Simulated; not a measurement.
# BaTaO3: the cost of one run

Program: an electronic-structure code. Level of theory: DFT PBE, scalar-relativistic, plane waves, PAW. These are calculated values, not measurements.

1 further run of the same task is left out (it didn't finish).

## Step 1: The structure to begin with

It takes space group Immm (No. 71, orthorhombic). The conventional cell has a = 4.583 Å, b = 5.508 Å, c = 6.497 Å, α = 90.00°, β = 90.00°, γ = 90.00°. Ba (site symmetry mmm) is surrounded by 2 O at 2.29 Å. Ta (site symmetry mmm) is surrounded by 4 O at 2.36 Å. O (site symmetry mm2) is surrounded by 1 O at 1.12 Å. O (site symmetry mmm) is surrounded by 2 Ba at 2.29 Å.

As a file:

```
CELL_PARAMETERS angstrom
-2.29127 2.75375 3.24860
2.29127 -2.75375 3.24860
2.29127 2.75375 -3.24860
ATOMIC_POSITIONS crystal
Ba 0.50000 0.50000 0.00000
Ta 0.00000 0.50000 0.50000
O 0.08613 0.08613 0.00000
O 0.91387 0.91387 0.00000
O 0.50000 0.00000 0.50000
```

Recipe of the guess: random cell by space group and Wyckoff sites (Immm, No. 71). Its size is a rough estimate.

## Step 2: A first look at the guess

File input.yaml:

```yaml
crystal:
  lattice:
    - [-2.29126609, 2.75375431, 3.24859603]
    - [2.29126609, -2.75375431, 3.24859603]
    - [2.29126609, 2.75375431, -3.24859603]
  atoms:
    - { symbol: Ba, position: [0.5, 0.5, 0.0] }
    - { symbol: Ta, position: [0.0, 0.5, 0.5] }
    - { symbol: O, position: [0.08612503, 0.08612503, 0.0] }
    - { symbol: O, position: [0.91387497, 0.91387497, 0.0] }
    - { symbol: O, position: [0.5, 0.0, 0.5] }
basis:
  ecutwfc: 420
kpoints:
  mp_grid: { grid: [6, 6, 6] }
hamiltonian:
  xc: pbe
scf:
  occupations: { method: gaussian, width: 0.1 }
  lower_state_search: "off"
output:
  forces: true
  stress: true
  eigenvalues: true
```

Command:

```console
$ dft run input.yaml --threads 1 --pin off --max-ram 2560MiB --backend cpu --events-out ev --progress --plain --runs-dir out
```

**Question.** How long does this run take on 1 thread of Intel Xeon 6975P-C (Granite Rapids), shared host, and how much memory does it need?

About 3.1 s, with a peak of 0.47 GiB.
